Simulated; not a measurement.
This script makes vertical energies of changing the electron count of CH7BGeO, SMILES BO[CH2][GeH3] with the DFT code, driven from Python.

`run_ip.py`:
```python
# -*- coding: utf-8 -*-
from dataclasses import dataclass

import dft as az


@dataclass
class RunConfig:
    basis_set: str = "def2-SVPD"
    xc: str = "pbe0"


cfg = RunConfig()


def energy(molecule, charge=0, unpaired=0):
    calc = molecule.calculation().basis(gaussian=cfg.basis_set).functional(cfg.xc)
    if charge:
        calc = calc.charge(charge)
    if unpaired:
        calc = calc.spin("collinear", total=unpaired)
    return calc.run().report["free_energy_ev"]


def main():
    geometry_ang = [
        ("B", (-1.1268, 1.8571, -0.1626)),
        ("O", (-1.012, 0.4507, 0.0248)),
        ("C", (0.3296, 0.1472, -0.0762)),
        ("Ge", (0.6614, -1.7568, 0.198)),
        ("H", (-1.3525, 2.3253, -1.2777)),
        ("H", (-1.1578, 2.6492, 0.752)),
        ("H", (0.7997, 0.3938, -1.0654)),
        ("H", (0.9878, 0.6782, 0.7267)),
        ("H", (0.0498, -2.1439, 1.6417)),
        ("H", (2.0944, -2.1249, 0.1315)),
        ("H", (-0.2081, -2.5331, -0.8723)),
    ]
    mol = az.Crystal.molecule()
    for symbol, xyz in geometry_ang:
        mol = mol.atom(symbol, xyz)

    parent = energy(mol, 0, 0)
    cation = energy(mol, 1, 1)
    print(f"E(N)   = {parent:.5f} eV")
    print(f"E(N-1) = {cation:.5f} eV  (1 unpaired)")
    print(f"vertical ionisation energy {cation - parent:.3f} eV")
    anion = energy(mol, -1, 1)
    print(f"E(N+1) = {anion:.5f} eV  (1 unpaired)")
    print(f"vertical electron affinity {parent - anion:.3f} eV" + ("" if anion < parent else " (unbound in this basis)"))
    print(f"fundamental gap IP - EA = {cation + anion - 2 * parent:.3f} eV")


if __name__ == "__main__":
    main()
```

What does it cost to change the electron count at this fixed geometry?

At this unrelaxed geometry removing an electron costs 9.94 eV and an added one is unbound in this basis (by 0.20 eV).

What the script printed:

```console
$ python run_ip.py
E(N)   = -60370.24820 eV
E(N-1) = -60360.30918 eV  (1 unpaired)
vertical ionisation energy 9.939 eV
E(N+1) = -60370.04973 eV  (1 unpaired)
vertical electron affinity -0.198 eV (unbound in this basis)
fundamental gap IP - EA = 10.137 eV
```

What to keep in mind:
- These settings explore the input space; basis and method may be short of convergence.
- The geometry is a force-field or estimated start, not a minimum of this method, and the basis set is short of its limit. All parts are taken at fixed geometry, without zero-point energy. At an unrelaxed start these energies can be a whole eV from those at the minimum, and a small affinity can change sign.
- A negative electron affinity means that the anion is unbound here; its size hangs on the basis and tends to about zero as the basis grows, and so does its part in any gap built on it.
- The whole script took 76 s on 1 thread of Arm Neoverse V2, with other jobs on the host, peak memory 0.79 GiB.

(A comment or docstring line of the script was reworded after the run, the code is as it ran; lines on the test bed's own set-up are left out of the output.)
